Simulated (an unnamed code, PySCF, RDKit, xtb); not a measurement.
# Isomers of C3H8AlCl, a sample narrowed down, part 2 of 2

A sample of isomers of C3H8AlCl is drawn. Aim: find which of them has the lowest free energy at 298.15 K, then its properties. The sample is small against all isomers, and the most stable one of this formula need not be in it.

xtb, the unnamed code and PySCF; isolated molecules. The steps go on from the part before.

### 11 c121c at CCSD(T)/def2-SVP

input.yaml reads:

```yaml
crystal:
  periodic: [false, false, false]
  atoms:
    - {symbol: C, position_ang: [1.471535, 1.043647, 0.862598]}
    - {symbol: C, position_ang: [-0.943486, -0.360880, -1.119697]}
    - {symbol: C, position_ang: [-1.475169, -0.824819, -2.452721]}
    - {symbol: Al, position_ang: [0.966876, -0.072312, -0.667686]}
    - {symbol: Cl, position_ang: [-0.573862, -1.910645, 0.008914]}
    - {symbol: H, position_ang: [1.811529, 2.039264, 0.524009]}
    - {symbol: H, position_ang: [2.310740, 0.600999, 1.426432]}
    - {symbol: H, position_ang: [0.639737, 1.202680, 1.568756]}
    - {symbol: H, position_ang: [2.012275, -0.647997, -1.713029]}
    - {symbol: H, position_ang: [-1.703480, 0.167277, -0.526914]}
    - {symbol: H, position_ang: [-1.692659, 0.077508, -3.052961]}
    - {symbol: H, position_ang: [-2.411216, -1.402710, -2.372737]}
    - {symbol: H, position_ang: [-0.739476, -1.423108, -3.011641]}
basis:
  gaussian: {orbitals: def2-SVP}
correlation: {method: ccsd_t, frozen_orbitals: {C: 1, Cl: 5, H: 0, Al: 5}}
```

The run is started by

```sh
$ dft run input.yaml --threads 2 --pin off --max-ram 5220MiB --events-out events.jsonl --progress --plain --runs-dir runs
```

Output, shortened:

```text
Warning: RAYON_NUM_THREADS=2 ignored (pool sized by the plan → 2); use --threads N
Functional definition: HF
  name "HF"
[...]
1174 factors; integrals over basis functions are off by at most 1.1e-3 eV
[...]
mean field -22296.33604623 eV, -819.3752366995 hartree, gradient 2.0e-6 eV, S^2 0.000000; 0 other end points of the search recorded, 0 dependent functions left out
13 core orbitals not correlated: weight in the atoms' cores, before any rotation towards them, 1.000 or more for the frozen orbitals, at most 0.000 for the correlated occupied ones
reference -22296.33604623 eV, -819.3752366995 hartree; 15, 15 occupied and 90, 90 virtual orbitals, 1174 factors
second order -17.13970366 eV of doubles, -0.00000000 eV of singles
cycle   1  -18.36249541 eV  change    -1.2e0 eV  update   9.3e-2
[...]
cycle   9  -18.94946475 eV  change    1.0e-6 eV  update   2.3e-5
perturbative correction -0.55005337 eV, -0.0202140885 hartree
Total energy: -22315.83556434 eV, -820.0918307729 hartree
```

It took 25 s on 2 threads of Intel Xeon at 2.50GHz (Skylake/Cascade Lake), shared host; peak memory 0.6 GiB.

### 12 Free energies and the winner

Energies in kcal/mol from c490b; G adds the thermal terms to the CCSD(T)/def2-SVP + MP2/def2-TZVPP - MP2/def2-SVP energy. The columns left of the relaxed level are at the tight-binding geometries.

```tsv
label	SMILES	spin	GFN2-xTB	HF/STO-3G	r2SCAN-D4/def2-SVP	B3LYP/def2-SVP	HF/def2-SVP	MP2/def2-SVP	CCSD(T)/def2-SVP + MP2/def2-TZVPP - MP2/def2-SVP	G	share at equilibrium	T1
c490b	C[CH2][Al]([CH3])[Cl]	singlet	0.0	0.0	0.0	0.0	0.0	0.0	0.0	0.0	100.0 %	0.009
c121c	[CH3][CH]1[Cl][AlH]1[CH3] ‡	singlet	34.4	68.0	53.1	50.2	54.5	53.5	49.9	48.2	< 0.1 %	0.011
c121a	[CH3][CH]1[Cl][AlH]1[CH3] ‡	singlet	34.8	67.6	53.2	50.4	54.6	53.5	50.0	48.2	< 0.1 %	0.011
```

‡ marks the bonded skeleton alone, with all bonds drawn single: no Lewis structure was assigned that passes a check against the bond lengths.

Lowest found: c490b, `C[CH2][Al]([CH3])[Cl]`, a singlet. Bond lengths: C1–C2 1.538 Å, C2–Al4 1.965 Å, C3–Al4 1.955 Å, Al4–Cl5 2.132 Å, C1–H6 1.103 Å, C1–H7 1.103 Å, C1–H8 1.104 Å, C2–H9 1.107 Å, C2–H10 1.107 Å, C3–H11 1.105 Å, C3–H12 1.103 Å, C3–H13 1.102 Å. Some angles: C1–C2–Al4 117.2°, C2–Al4–C3 126.5°, C2–Al4–Cl5 116.3°, C3–Al4–Cl5 117.1°, C1–C2–H9 110.4°, C1–C2–H10 110.4°, Al4–C2–H9 107.1°, Al4–C2–H10 107.0°, C2–C1–H6 112.0°, C2–C1–H7 112.0°.

```xyz
13

C    -1.5932   -0.4912   -0.9355
C    -1.1554    0.3919    0.2451
C     2.2097   -0.1918   -0.5207
Al    0.7750    0.6219    0.5285
Cl    1.3496    1.8578    2.1675
H    -1.2072   -1.5207   -0.8463
H    -1.2306   -0.0988   -1.9006
H    -2.6914   -0.5663   -1.0128
H    -1.5936    1.4044    0.1526
H    -1.5773    0.0047    1.1928
H     2.5875   -1.0940   -0.0055
H     1.8754   -0.5076   -1.5229
H     3.0705    0.4869   -0.6385
```

### 13 Density, orbitals and dipole (PBE0/def2-SVPD)

input.yaml reads:

```yaml
basis:
  gaussian:
    orbitals: def2-SVPD
crystal:
  periodic: [false, false, false]
  atoms:
    - {symbol: C, position_ang: [-1.593152, -0.491164, -0.935507]}
    - {symbol: C, position_ang: [-1.155417, 0.391869, 0.245097]}
    - {symbol: C, position_ang: [2.209711, -0.191797, -0.520716]}
    - {symbol: Al, position_ang: [0.775046, 0.621942, 0.528546]}
    - {symbol: Cl, position_ang: [1.349618, 1.857757, 2.167483]}
    - {symbol: H, position_ang: [-1.207232, -1.520711, -0.846251]}
    - {symbol: H, position_ang: [-1.230592, -0.098794, -1.900645]}
    - {symbol: H, position_ang: [-2.691386, -0.566300, -1.012786]}
    - {symbol: H, position_ang: [-1.593593, 1.404409, 0.152557]}
    - {symbol: H, position_ang: [-1.577277, 0.004688, 1.192821]}
    - {symbol: H, position_ang: [2.587506, -1.093997, -0.005524]}
    - {symbol: H, position_ang: [1.875418, -0.507573, -1.522863]}
    - {symbol: H, position_ang: [3.070495, 0.486925, -0.638480]}
output:
  forces: true
  orbitals: {seedname: orbitals}
hamiltonian:
  xc: {name: PBE0}
```

The run is started by

```sh
$ dft run input.yaml --threads 2 --pin off --max-ram 5220MiB --events-out events.jsonl --progress --plain --runs-dir runs
```

Output, shortened:

```text
Warning: RAYON_NUM_THREADS=2 ignored (pool sized by the plan → 2); use --threads N
Functional definition: PBE0
  name "PBE0"
[...]
1550 factors; their error is unknown
[...]
mean field -22344.41401595 eV, -821.1420694984 hartree, gradient 4.4e-5 eV, S^2 0.000000; 0 other end points of the search recorded, 0 dependent functions left out
[...]
reference -22344.41405969 eV, -821.1420711059 hartree; 28, 28 occupied and 147, 147 virtual orbitals, 1550 factors
Total energy: -22344.41405969 eV, -821.1420711059 hartree
Atom 0 at    -1.593152    -0.491164    -0.935507 Å, force     0.069677     0.049934     0.065583 eV/Å
Atom 1 at    -1.155417     0.391869     0.245097 Å, force    -0.055655    -0.046095    -0.061592 eV/Å
Atom 2 at     2.209711    -0.191797    -0.520716 Å, force    -0.008890     0.014613     0.056976 eV/Å
Atom 3 at     0.775046     0.621942     0.528546 Å, force    -0.063853    -0.133535    -0.191376 eV/Å
Atom 4 at     1.349618     1.857757     2.167483 Å, force     0.010758     0.033035     0.048469 eV/Å
Atom 5 at    -1.207232    -1.520711    -0.846251 Å, force    -0.019527     0.089977     0.000755 eV/Å
Atom 6 at    -1.230592    -0.098794    -1.900645 Å, force    -0.018734    -0.025435     0.086969 eV/Å
Atom 7 at    -2.691386    -0.566300    -1.012786 Å, force     0.090991     0.024761     0.032491 eV/Å
Atom 8 at    -1.593593     1.404409     0.152557 Å, force     0.021952    -0.067474     0.005170 eV/Å
Atom 9 at    -1.577277     0.004688     1.192821 Å, force     0.023752     0.025788    -0.063308 eV/Å
Atom 10 at     2.587506    -1.093997    -0.005524 Å, force    -0.015673     0.056427    -0.040164 eV/Å
Atom 11 at     1.875418    -0.507573    -1.522863 Å, force     0.008397     0.016469     0.053870 eV/Å
Atom 12 at     3.070495     0.486925    -0.638480 Å, force    -0.043197    -0.038466     0.006155 eV/Å
Dipole moment:    -0.144262    -0.268342    -0.353642 e Å
```

Wall time 15 s (2 threads of Intel Xeon at 2.50GHz (Skylake/Cascade Lake), shared host); peak memory 0.48 GiB.

### 14 Electronic excitations (TD-PBE0/def2-SVPD)

An in-house driver calls PySCF's response routines at TD-PBE0/def2-SVPD; it has no typed input.

Output:

```text
coarse grid: 11472 points
cycle   1  E = -820.9795954108  dE = -1.966e-03  |g| = 4.859e-01  |ddm| = 4.052e+00
cycle   2  E = -820.9652567173  dE =  1.434e-02  |g| = 5.408e-01  |ddm| = 1.352e+00
cycle   3  E = -821.0456410022  dE = -8.038e-02  |g| = 3.396e-02  |ddm| = 6.578e-01
cycle   4  E = -821.0458994050  dE = -2.584e-04  |g| = 1.594e-02  |ddm| = 7.341e-02
cycle   5  E = -821.0459670899  dE = -6.768e-05  |g| = 3.232e-03  |ddm| = 2.662e-02
cycle   6  E = -821.0459699157  dE = -2.826e-06  |g| = 9.434e-04  |ddm| = 5.893e-03
final grid: 100240 points
cycle   7  E = -821.1421465326  dE = -1.611e-05  |g| = 7.008e-03  |ddm| = 4.656e-02
cycle   8  E = -821.1421409820  dE =  5.551e-06  |g| = 8.374e-03  |ddm| = 1.662e-02
cycle   9  E = -821.1421597179  dE = -1.874e-05  |g| = 3.355e-04  |ddm| = 8.719e-03
cycle  10  E = -821.1421597477  dE = -2.972e-08  |g| = 9.111e-05  |ddm| = 7.191e-04
cycle  11  E = -821.1421597498  dE = -2.158e-09  |g| = 2.634e-05  |ddm| = 1.873e-04
cycle  12  E = -821.1421597500  dE = -1.908e-10  |g| = 8.179e-06  |ddm| = 5.665e-05
converged SCF energy = -821.1421597500

Static polarisability (au): isotropic 77.449, principal 62.895 80.644 88.808

Singlet excitations
state   eV       nm        f      main configurations
  1   5.4154    228.9   0.00040   H->L 0.99
  2   6.2089    199.7   0.12037   H->L+1 0.98
  3   6.8373    181.3   0.00444   H-1->L 0.98
  4   7.0631    175.5   0.00503   H-3->L 0.97
  5   7.2303    171.5   0.01884   H-2->L 0.87
  6   7.2665    170.6   0.02363   H->L+2 0.75, H-1->L+1 0.20
  7   7.4906    165.5   0.08992   H-1->L+1 0.64, H->L+2 0.22
  8   7.5657    163.9   0.04922   H-2->L+1 0.93

Triplet excitations (Tamm-Dancoff, eV): 5.0990 5.7228 6.3812
```

The roots found:

```tsv
excited state	energy (eV)	strength
1	5.415	0.0004
2	6.209	0.1204
3	6.837	0.0044
4	7.063	0.0050
5	7.230	0.0188
6	7.266	0.0236
7	7.491	0.0899
8	7.566	0.0492
```

### 15 NMR shieldings (GIAO PBE0/pcSseg-1)

An in-house driver calls PySCF's response routines at GIAO PBE0/pcSseg-1; it has no typed input.

Output:

```text
coarse grid: 11472 points
cycle   1  E = -821.2897849652  dE =  4.184e-02  |g| = 5.112e-01  |ddm| = 3.028e+00
cycle   2  E = -821.2745339365  dE =  1.525e-02  |g| = 5.774e-01  |ddm| = 9.480e-01
cycle   3  E = -821.3611822938  dE = -8.665e-02  |g| = 3.178e-02  |ddm| = 4.998e-01
cycle   4  E = -821.3613717833  dE = -1.895e-04  |g| = 1.944e-02  |ddm| = 5.307e-02
cycle   5  E = -821.3614595924  dE = -8.781e-05  |g| = 2.565e-03  |ddm| = 2.051e-02
cycle   6  E = -821.3614608985  dE = -1.306e-06  |g| = 1.270e-03  |ddm| = 3.643e-03
final grid: 100240 points
cycle   7  E = -821.3892763756  dE = -1.970e-05  |g| = 7.466e-03  |ddm| = 1.594e-02
cycle   8  E = -821.3892705937  dE =  5.782e-06  |g| = 8.715e-03  |ddm| = 1.209e-02
cycle   9  E = -821.3892900661  dE = -1.947e-05  |g| = 4.810e-04  |ddm| = 6.634e-03
cycle  10  E = -821.3892901010  dE = -3.488e-08  |g| = 1.192e-04  |ddm| = 5.391e-04
cycle  11  E = -821.3892901045  dE = -3.500e-09  |g| = 2.876e-05  |ddm| = 1.598e-04
cycle  12  E = -821.3892901047  dE = -1.862e-10  |g| = 7.332e-06  |ddm| = 3.496e-05
converged SCF energy = -821.3892901047

GIAO shielding tensors (ppm)
atom      isotropic    diamagn.    paramagn.     s11        s22        s33       span
  0 C      174.082     245.219     -71.137    167.582    168.968    185.698     18.116
  1 C      177.055     251.332     -74.277    166.948    174.000    190.217     23.269
  2 C      193.096     252.815     -59.719    186.344    193.164    199.781     13.437
  3 Al     303.157     796.832    -493.676    186.841    313.066    409.563    222.721
  4 Cl     884.902    1149.328    -264.427    709.063    956.151    989.491    280.428
  5 H       30.293      30.161       0.132     26.018     28.744     36.117     10.098
  6 H       30.271      29.808       0.463     26.013     28.646     36.154     10.142
  7 H       29.913      27.775       2.137     24.695     27.576     37.467     12.772
  8 H       30.883      30.306       0.576     25.854     30.347     36.448     10.594
  9 H       30.897      30.669       0.228     25.901     30.343     36.446     10.545
 10 H       31.523      29.534       1.989     27.700     28.213     38.658     10.959
 11 H       31.251      30.943       0.307     26.409     29.379     37.964     11.556
 12 H       31.370      28.421       2.949     26.689     28.815     38.605     11.917
```

Isotropic shieldings, averaged over atoms that the bond graph makes equivalent (absolute, not shifts):

```tsv
atoms	shielding (ppm)
C1	174.1
C2	177.1
C3	193.1
Al4	303.2
Cl5	884.9
H6, H7, H8	30.16
H9, H10	30.89
H11, H12, H13	31.38
```

### 16 The cation at the same geometry (PBE0/def2-SVPD)

Edit input.yaml of step 13 so:

```diff
@@ -19,5 +19,6 @@
     - {symbol: H, position_ang: [3.070495, 0.486925, -0.638480]}
-output:
-  forces: true
-  orbitals: {seedname: orbitals}
+total_charge: 1
+magnetization:
+  spin_polarized: true
+  initial_magnetization: 1
 hamiltonian:
```

The run is started by

```sh
$ dft run input.yaml --threads 2 --pin off --max-ram 5220MiB --events-out events.jsonl --progress --plain --runs-dir runs
```

Output:

```text
Warning: RAYON_NUM_THREADS=2 ignored (pool sized by the plan → 2); use --threads N
[... 2 set-up lines as earlier in the session ...]
  parameter a = 0.25
  parameter kappa = 0.804
  parameter beta = 0.06672455060314922
  exchange = (1 - a)*pbe_x(kappa = kappa, mu = beta*pi^2/3) + a*exact_x
  correlation = pbe_c(beta = beta)
1550 factors; their error is unknown
mean field evaluation 1: about -22316.3088 eV, gradient 5.8e1 eV
mean field evaluation 2: about -22282.4184 eV, gradient 9.0e1 eV
mean field evaluation 4: about -22333.1287 eV, gradient 1.6e1 eV
mean field evaluation 8: about -22334.7904 eV, gradient 3.1e-1 eV
mean field evaluation 16: about -22334.9053 eV, gradient 1.3e-3 eV
mean field -22334.90529356 eV, -820.7926303958 hartree, gradient 5.3e-5 eV, S^2 0.759493; 2 other end points of the search recorded, 0 dependent functions left out
reference -22334.90533622 eV, -820.7926319636 hartree; 28, 27 occupied and 147, 148 virtual orbitals, 1550 factors
Total energy: -22334.90533622 eV, -820.7926319636 hartree
```

Wall time 22 s (2 threads of Intel Xeon at 2.50GHz (Skylake/Cascade Lake), shared host); peak memory 0.61 GiB.

Difference from the parent: 9.51 eV.

### 17 The anion at the same geometry (PBE0/def2-SVPD)

input.yaml reads:

```yaml
crystal:
  periodic: [false, false, false]
  atoms:
    - symbol: C
      position_ang: [-1.593152, -0.491164, -0.935507]
    - symbol: C
      position_ang: [-1.155417, 0.391869, 0.245097]
    - symbol: C
      position_ang: [2.209711, -0.191797, -0.520716]
    - symbol: Al
      position_ang: [0.775046, 0.621942, 0.528546]
    - symbol: Cl
      position_ang: [1.349618, 1.857757, 2.167483]
    - symbol: H
      position_ang: [-1.207232, -1.520711, -0.846251]
    - symbol: H
      position_ang: [-1.230592, -0.098794, -1.900645]
    - symbol: H
      position_ang: [-2.691386, -0.566300, -1.012786]
    - symbol: H
      position_ang: [-1.593593, 1.404409, 0.152557]
    - symbol: H
      position_ang: [-1.577277, 0.004688, 1.192821]
    - symbol: H
      position_ang: [2.587506, -1.093997, -0.005524]
    - symbol: H
      position_ang: [1.875418, -0.507573, -1.522863]
    - symbol: H
      position_ang: [3.070495, 0.486925, -0.638480]
basis:
  gaussian:
    orbitals: def2-SVPD
total_charge: -1
magnetization:
  spin_polarized: true
  initial_magnetization: 1
hamiltonian:
  xc: pbe0
scf:
  lower_state_search: "off"
```

The run is started by

```sh
$ dft run input.yaml --threads 2 --pin off --max-ram 5220MiB --events-out events.jsonl --progress --plain --runs-dir runs
```

Output, shortened:

```text
Warning: RAYON_NUM_THREADS=2 ignored (pool sized by the plan → 2); use --threads N
[... 2 set-up lines as earlier in the session ...]
[...]
1550 factors; their error is unknown
[...]
mean field -22343.84982550 eV, -821.1213358819 hartree, gradient 1.5e-6 eV, S^2 0.750978; 0 other end points of the search recorded, 0 dependent functions left out
reference -22343.84987229 eV, -821.1213376013 hartree; 29, 28 occupied and 146, 147 virtual orbitals, 1550 factors
Total energy: -22343.84987229 eV, -821.1213376013 hartree
Checks for a lower state left out: stability, starts, cluster_reference, orbital_swaps, neighbouring_geometries, increment
```

It took 21 s on 2 threads of Intel Xeon at 2.50GHz (Skylake/Cascade Lake), shared host; peak memory 0.54 GiB.

Parent less the species with the added electron: -0.56 eV. The extra electron isn't bound at this geometry, so the number measures the basis, not the molecule.

### 18 The triplet at the same geometry (PBE0/def2-SVPD)

Edit input.yaml of step 17 so:

```diff
@@ -32,9 +32,6 @@
     orbitals: def2-SVPD
-total_charge: -1
 magnetization:
   spin_polarized: true
-  initial_magnetization: 1
+  initial_magnetization: 2
 hamiltonian:
-  xc: pbe0
-scf:
-  lower_state_search: "off"
+  xc: {name: PBE0}
```

The run is started by

```sh
$ dft run input.yaml --threads 2 --pin off --max-ram 5220MiB --events-out events.jsonl --progress --plain --runs-dir runs
```

Output, shortened:

```text
Warning: RAYON_NUM_THREADS=2 ignored (pool sized by the plan → 2); use --threads N
[... 7 set-up lines as earlier in the session ...]
1550 factors; their error is unknown
mean field evaluation 1: about -22324.1491 eV, gradient 4.9e1 eV
mean field evaluation 2: about -22300.7155 eV, gradient 7.7e1 eV
mean field evaluation 4: about -22337.7373 eV, gradient 1.2e1 eV
mean field evaluation 8: about -22339.1244 eV, gradient 1.1e0 eV
mean field evaluation 16: about -22339.3307 eV, gradient 4.0e-2 eV
mean field evaluation 32: about -22338.8315 eV, gradient 3.5e0 eV
mean field -22339.33069881 eV, -820.9552610391 hartree, gradient 1.5e-5 eV, S^2 2.004976; 4 other end points of the search recorded, 0 dependent functions left out
reference -22339.33074212 eV, -820.9552626306 hartree; 29, 27 occupied and 146, 148 virtual orbitals, 1550 factors
Total energy: -22339.33074212 eV, -820.9552626306 hartree
```

Wall time 33 s (2 threads of Intel Xeon at 2.50GHz (Skylake/Cascade Lake), shared host); peak memory 0.61 GiB.

It lies 5.08 eV above the singlet.

### 19 Summary of results

The summary covers parts 1 to 2.

| quantity | value |
| --- | --- |
| lowest structure found | C[CH2][Al]([CH3])[Cl], singlet |
| next finalist | [CH3][CH]1[Cl][AlH]1[CH3] ‡, singlet, 48.2 kcal/mol higher in G |
| share at equilibrium, among the finalists | 100.0 % |
| funnel | 13 starts, 11 minima at GFN2-xTB, 6 screening runs, 3 relaxed, 3 ranked |
| dipole moment (PBE0/def2-SVPD) | 2.24 D |
| HOMO energy (PBE0/def2-SVPD) | -7.63 eV |
| LUMO energy (PBE0/def2-SVPD) | -0.75 eV |
| HOMO–LUMO gap (PBE0/def2-SVPD) | 6.89 eV |
| lowest excitation (TD-PBE0/def2-SVPD) | 5.42 eV (f = 0.000) |
| strongest of the states computed, same level | 6.21 eV (f = 0.120) |
| lowest triplet excitation, same level, Tamm-Dancoff | 5.10 eV |
| vertical ionisation energy | 9.51 eV |
| vertical electron affinity | -0.56 eV (unbound: the value depends on the basis) |
| vertical triplet less singlet | +5.08 eV |

`C[CH2][Al]([CH3])[Cl]` comes out lowest. Among the finalists first place is clear (48.2 kcal/mol); structures outside the list aren't covered. GFN2-xTB, HF/STO-3G, r2SCAN-D4/def2-SVP, B3LYP/def2-SVP, HF/def2-SVP and MP2/def2-SVP already put its bonding pattern lowest among the structures in one piece. One minimum inside the window was never screened. The search is not exhaustive (a finite list of starts, one conformer a finalist), so a lower isomer can't be ruled out. Only 4 drawn patterns were tried, so whole families of isomers are missing, and the result ranks this sample alone. The lowest isomer need not be the one that is made and kept in a bottle, which depends on barriers.

‡ marks the bonded skeleton alone, with all bonds drawn single: no Lewis structure was assigned that passes a check against the bond lengths.
